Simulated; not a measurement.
Working through a cleavage or sliding curve of AlIr, space group Pm-3m

With the program through its Python package.

Interactive session:
```pycon
>>> import warnings
>>> import dft as az
>>> import numpy as np
>>> FILLING = "fermi_dirac"
>>> SIGMA = 0.05
>>> XC = "r2scan"
>>> DISPERSION = "d3bj"
>>> KGRID = (6, 6, 3)
>>> vectors0 = np.array([
...     [2.994555, 0.0, 0.0],
...     [0.0, 2.994555, 0.0],
...     [0.0, 0.0, 2.994555],
... ])
>>> sites = [
...     ("Al", (0.0, 0.0, 0.0)),
...     ("Ir", (0.5, 0.5, 0.5)),
... ]
>>> def crystal_on(cell):
...     crystal = az.Crystal(lattice=az.Lattice.of(cell))
...     for symbol, position in sites:
...         crystal = crystal.atom(symbol, position)
...     return crystal
...
>>> warnings.simplefilter("ignore", az.DeckWarning)
>>> block = crystal_on(vectors0).supercell(1, 1, 2).resolved()
>>> cell0 = np.array(block.lattice.vectors)
>>> xyz = np.array([site.position for site in block.sites]) @ cell0
>>> normal = np.cross(cell0[0], cell0[1])
>>> area = np.linalg.norm(normal)
>>> normal *= np.sign(normal @ cell0[2]) / area
>>> # the atoms stay where they are; only the third vector changes
>>> energies = []
>>> for amount in [0, 0.25, 0.5, 1.0, 2.0, 3.0]:
...     cell = cell0.copy()
...     cell[2] += amount * normal
...     moved = az.Crystal(lattice=az.Lattice.of(cell))
...     for site, fraction in zip(block.sites, xyz @ np.linalg.inv(cell)):
...         moved = moved.atom(site.symbol, fraction)
...     setup = (
...         moved.calculation()
...         .occupations(FILLING, width=SIGMA)
...         .functional(XC, dispersion=DISPERSION)
...         .kpoints(*KGRID)
...     )
...     energies.append(setup.run().report["free_energy_ev"])
...     print(f"gap {amount:4.2f} A: {(energies[-1] - energies[0]) / area * 16.02177:8.4f} J/m^2")
...
gap 0.00 A:   0.0000 J/m^2
gap 0.25 A:   0.3851 J/m^2
gap 0.50 A:   1.1891 J/m^2
gap 1.00 A:   3.1604 J/m^2
gap 2.00 A:   5.7701 J/m^2
gap 3.00 A:   6.8792 J/m^2
```

Caveats:
- Spin is left out of this run.
- The dispersion term runs with damping parameters of another functional.
- Dispersion corrections can be off by several per cent in the lattices of metals, and by several GPa in the pressure at a fixed cell.
- The mesh is modest for a metal, so energies can be off by several to tens of meV an atom and pressures by half a GPa or more; differences at equal mesh fare better.
- This cell is a computed structure, which may not be the phase found in nature.
- Levels are Kohn-Sham eigenvalues on this mesh, without spin-orbit coupling.
- The atoms are held rigidly, so these energies lie above those of relaxed faces or faults.
- The script silences the warnings on its input, which a real study should read.
- Timing: 42 s on 1 thread of Arm Neoverse V1, on a shared host, peak memory 0.5 GiB.

(Lines on the test bed's own set-up are left out of the output.)
